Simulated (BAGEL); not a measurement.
# AlSiH3OF2 ((F)2Al-O-SiH3) at B3LYP/def2-SVP (density fitting with qzvpp-jkfit)

Aim: the energy change on altering one bond length of AlSiH3OF2 ((F)2Al-O-SiH3) at B3LYP/def2-SVP (density fitting with qzvpp-jkfit), from 2 runs. 

Program for the calculation: BAGEL 1.2.2.

5 further runs of the same task are left out: 4 that didn't finish, 1 set aside as unsound or not needed. Runs told in other sessions of the task aren't counted.

**1. The structure to begin with**

AlSiH3OF2: 8 atoms, total charge 0, spin state singlet. The shape comes from GFN2-xTB, which is rough for such elements, and wasn't checked as a minimum.

Bond lengths: Al1–F2 1.640 Å, Al1–F3 1.640 Å, Al1–O4 1.649 Å, O4–Si5 1.642 Å, Si5–H6 1.462 Å, Si5–H7 1.463 Å, Si5–H8 1.462 Å. Angles: F2–Al1–F3 118.5°, F2–Al1–O4 120.7°, F3–Al1–O4 120.7°, Al1–O4–Si5 179.8°, O4–Si5–H6 105.8°, O4–Si5–H7 105.5°, O4–Si5–H8 105.8°, H6–Si5–H7 113.0°, H6–Si5–H8 112.9°, H7–Si5–H8 113.0°.

**2. The energy at B3LYP/def2-SVP (density fitting with qzvpp-jkfit)**

Contents of input.json:

```json
{ "bagel" : [

{
  "title" : "molecule",
  "basis" : "svp",
  "df_basis" : "qzvpp-jkfit",
  "angstrom" : true,
  "geometry" : [
    { "atom" : "Al", "xyz" : [       1.495790,       0.956600,      -0.227570 ] },
    { "atom" : "F", "xyz" : [       1.835730,       2.225000,       0.754630 ] },
    { "atom" : "F", "xyz" : [       2.556750,       0.583240,      -1.420950 ] },
    { "atom" : "O", "xyz" : [       0.117100,       0.076810,      -0.020430 ] },
    { "atom" : "Si", "xyz" : [      -1.254170,      -0.801120,       0.189990 ] },
    { "atom" : "H", "xyz" : [      -2.235910,       0.123040,       0.755820 ] },
    { "atom" : "H", "xyz" : [      -0.889730,      -1.880370,       1.107910 ] },
    { "atom" : "H", "xyz" : [      -1.625560,      -1.283200,      -1.139400 ] }
  ]
},

{ "title" : "ks", "xc_func" : "b3lyp" },

{ "title" : "print", "file" : "orbitals.molden", "orbitals" : true }

]}
```

Command:

```sh
$ BAGEL_NUM_THREADS=1 BAGEL input.json > input.out
```

The program printed:

```text
* using 1 threads per process

  ===============================================================
  ===============================================================

  *** Geometry ***

  { "atom" : "Al", "xyz" : [      2.826633,      1.807712,     -0.430045 ] },
  { "atom" : "F", "xyz" : [      3.469027,      4.204641,      1.426044 ] },
  { "atom" : "F", "xyz" : [      4.831557,      1.102164,     -2.685206 ] },
  { "atom" : "O", "xyz" : [      0.221287,      0.145150,     -0.038607 ] },
  { "atom" : "Si", "xyz" : [     -2.370038,     -1.513897,      0.359029 ] },
  { "atom" : "H", "xyz" : [     -4.225258,      0.232512,      1.428293 ] },
  { "atom" : "H", "xyz" : [     -1.681346,     -3.553384,      2.093646 ] },
  { "atom" : "H", "xyz" : [     -3.071863,     -2.424897,     -2.153154 ] },

  Number of auxiliary basis functions:      541

  Since a DF basis is specified, we compute 2- and 3-index integrals:
    o Being stored without compression. Storage requirement is 0.037 GB

  Number of basis functions:       93
  Number of electrons      :       56

    * METHOD: MOLECULE                             0.25

  *** Kohn-Sham DFT ***

    * Removing 13260 points whose weight is below 1.00e-10
    * Grid points: 105988

  === Nuclear Repulsion ===
   278.7169922346

       - DIIS with orbital gradients will be used.

  === KS iteration (b3lyp / svp) ===
      0       -776.80581491          0.11635414           0.41
      1       -685.54488619          0.11759011           0.41
      2       -635.79322341          0.20028345           0.39
      3       -784.66768992          0.09925703           0.39
      4       -795.19214741          0.06867185           0.44
      5       -801.25902712          0.07173382           0.39
      6       -801.89913853          0.06380118           0.39
      7       -712.00737471          0.15754395           0.44
      8       -808.12392973          0.02414623           0.38
      9       -807.27168164          0.04734851           0.39
     10       -808.52152301          0.00262042           0.39
     11       -808.52497455          0.00114615           0.39
     12       -808.52574938          0.00055763           0.39
     13       -808.52594596          0.00004540           0.39
     14       -808.52594726          0.00001410           0.39
     15       -808.52594734          0.00000767           0.39
     16       -808.52594737          0.00000209           0.40
     17       -808.52594737          0.00000025           0.39
     18       -808.52594737          0.00000008           0.40
     19       -808.52594737          0.00000002           0.39
     20       -808.52594737          0.00000001           0.39
    * SCF iteration converged.

    * Permanent dipole moment:
           (    0.602772,     0.384924,    -0.091464) a.u.

    * METHOD: KS                                   8.82

    * METHOD: PRINT                                0.02

  ===============================================================
```

Wall time 9.6 s (1 thread of Arm Neoverse V2, shared host); peak memory 0.49 GiB.

**3. The distorted shape at the same level**

Contents of dft.json:

```json
{ "bagel" : [

{
  "title" : "molecule",
  "basis" : "svp",
  "df_basis" : "qzvpp-jkfit",
  "angstrom" : true,
  "geometry" : [
    { "atom" : "Al", "xyz" : [       1.087857,      -0.565500,      -1.406225 ] },
    { "atom" : "F", "xyz" : [       1.835730,       2.225000,       0.754630 ] },
    { "atom" : "F", "xyz" : [       2.148817,      -0.938860,      -2.599605 ] },
    { "atom" : "O", "xyz" : [      -0.290833,      -1.445290,      -1.199085 ] },
    { "atom" : "Si", "xyz" : [      -1.662103,      -2.323220,      -0.988665 ] },
    { "atom" : "H", "xyz" : [      -2.643843,      -1.399060,      -0.422835 ] },
    { "atom" : "H", "xyz" : [      -1.297663,      -3.402470,      -0.070745 ] },
    { "atom" : "H", "xyz" : [      -2.033493,      -2.805300,      -2.318055 ] }
  ]
},

{
  "title" : "ks",
  "xc_func" : "b3lyp"
},

{
  "title" : "print",
  "file" : "orbitals.molden",
  "orbitals" : true
}

]}
```

Command:

```sh
$ BAGEL_NUM_THREADS=1 BAGEL dft.json > dft.out
```

The program printed:

```text
* using 1 threads per process

  ===============================================================
  ===============================================================

  *** Geometry ***

  { "atom" : "Al", "xyz" : [      2.055752,     -1.068640,     -2.657380 ] },
  { "atom" : "F", "xyz" : [      3.469027,      4.204641,      1.426044 ] },
  { "atom" : "F", "xyz" : [      4.060676,     -1.774188,     -4.912541 ] },
  { "atom" : "O", "xyz" : [     -0.549595,     -2.731202,     -2.265942 ] },
  { "atom" : "Si", "xyz" : [     -3.140919,     -4.390250,     -1.868306 ] },
  { "atom" : "H", "xyz" : [     -4.996139,     -2.643840,     -0.799042 ] },
  { "atom" : "H", "xyz" : [     -2.452228,     -6.429736,     -0.133689 ] },
  { "atom" : "H", "xyz" : [     -3.842745,     -5.301249,     -4.380489 ] },

  Number of auxiliary basis functions:      541

  Since a DF basis is specified, we compute 2- and 3-index integrals:
    o Being stored without compression. Storage requirement is 0.037 GB

  Number of basis functions:       93
  Number of electrons      :       56

    * METHOD: MOLECULE                             0.26

  *** Kohn-Sham DFT ***

    * Removing 12036 points whose weight is below 1.00e-10
    * Grid points: 107212

  === Nuclear Repulsion ===
   242.1668119182

       - DIIS with orbital gradients will be used.

  === KS iteration (b3lyp / svp) ===
      0       -739.30669278          0.18152064           0.44
      1       -577.69156661          0.11085227           0.44
      2       -737.96977316          0.16121267           0.44
      3       -766.05658225          0.11641932           0.41
      4       -773.16630056          0.08794248           0.46
      5       -777.50864270          0.07684159           0.42
      6       -779.13408512          0.06712153           0.39
      7       -608.04118222          0.08658693           0.39
      8       -789.77494336          0.06710172           0.41
      9       -806.34954652          0.04605008           0.39
     10       -781.85616537          0.05184611           0.40
     11       -783.34883695          0.04325427           0.39
     12       -807.44660084          0.02905422           0.40
     13       -806.76535372          0.03887985           0.40
     14       -806.17721369          0.04065827           0.39
     15       -804.88403173          0.06007438           0.40
     16       -805.89772758          0.04927264           0.40
     17       -795.22922820          0.03640908           0.40
     18       -806.56244515          0.03680719           0.40
     19       -806.63859491          0.03604293           0.40
     20       -806.69977936          0.03533491           0.40
     21       -806.92535626          0.03335593           0.40
     22       -806.36771138          0.04256811           0.40
     23       -795.07544279          0.04055920           0.40
     24       -807.26826269          0.02917673           0.40
     25       -807.50479046          0.02592481           0.41
     26       -807.71174302          0.02186409           0.40
     27       -808.13579879          0.00984696           0.40
     28       -807.30954527          0.01811336           0.41
     29       -808.28094601          0.00188261           0.41
     30       -808.28525300          0.00087213           0.39
     31       -808.28534889          0.00096421           0.39
     32       -808.28563023          0.00051899           0.40
     33       -808.28588910          0.00015534           0.41
     34       -808.28592384          0.00004979           0.39
     35       -808.28592852          0.00007921           0.40
     36       -808.28593785          0.00001812           0.40
     37       -808.28594342          0.00001634           0.40
     38       -808.28594346          0.00001977           0.40
     39       -808.28594390          0.00000617           0.40
     40       -808.28594392          0.00000316           0.41
     41       -808.28594394          0.00000083           0.40
     42       -808.28594394          0.00000064           0.40
     43       -808.28594394          0.00000015           0.40
     44       -808.28594394          0.00000016           0.41
     45       -808.28594394          0.00000013           0.40
     46       -808.28594394          0.00000006           0.40
     47       -808.28594394          0.00000006           0.39
     48       -808.28594394          0.00000003           0.40
     49       -808.28594394          0.00000001           0.41
     50       -808.28594394          0.00000001           0.40
    * SCF iteration converged.

    * Permanent dipole moment:
           (    1.194060,     2.027302,     1.063357) a.u.

    * METHOD: KS                                  21.08

    * METHOD: PRINT                                0.02

  ===============================================================
```

Run time: 22 s. Hardware: 1 thread of Arm Neoverse V2, shared host; peak memory 0.49 GiB.

**4. Summary of results**

Level: B3LYP/def2-SVP (density fitting with qzvpp-jkfit).

| quantity | value |
| --- | --- |
| first shape: total energy | -808.52595 Eh |
| first shape: dipole moment | 1.83 D |
| first shape: HOMO energy | -8.75 eV |
| first shape: LUMO energy | -1.19 eV |
| first shape: HOMO–LUMO gap | 7.56 eV |
| distorted shape: total energy | -808.28594 Eh |
| distorted shape: dipole moment | 6.56 D |
| distorted shape: HOMO energy | -7.00 eV |
| distorted shape: LUMO energy | -5.14 eV |
| distorted shape: HOMO–LUMO gap | 1.86 eV |
| energy change with the Al1–F2 bond stretched from 1.640 to 3.608 Å | 6.531 eV |

With the Al1–F2 bond stretched from 1.640 to 3.608 Å the energy rises by 6.53 eV (151 kcal/mol). The first shape isn't relaxed at this level, so the change isn't measured from a minimum. A restricted reference can't describe the breaking bond well at this length.
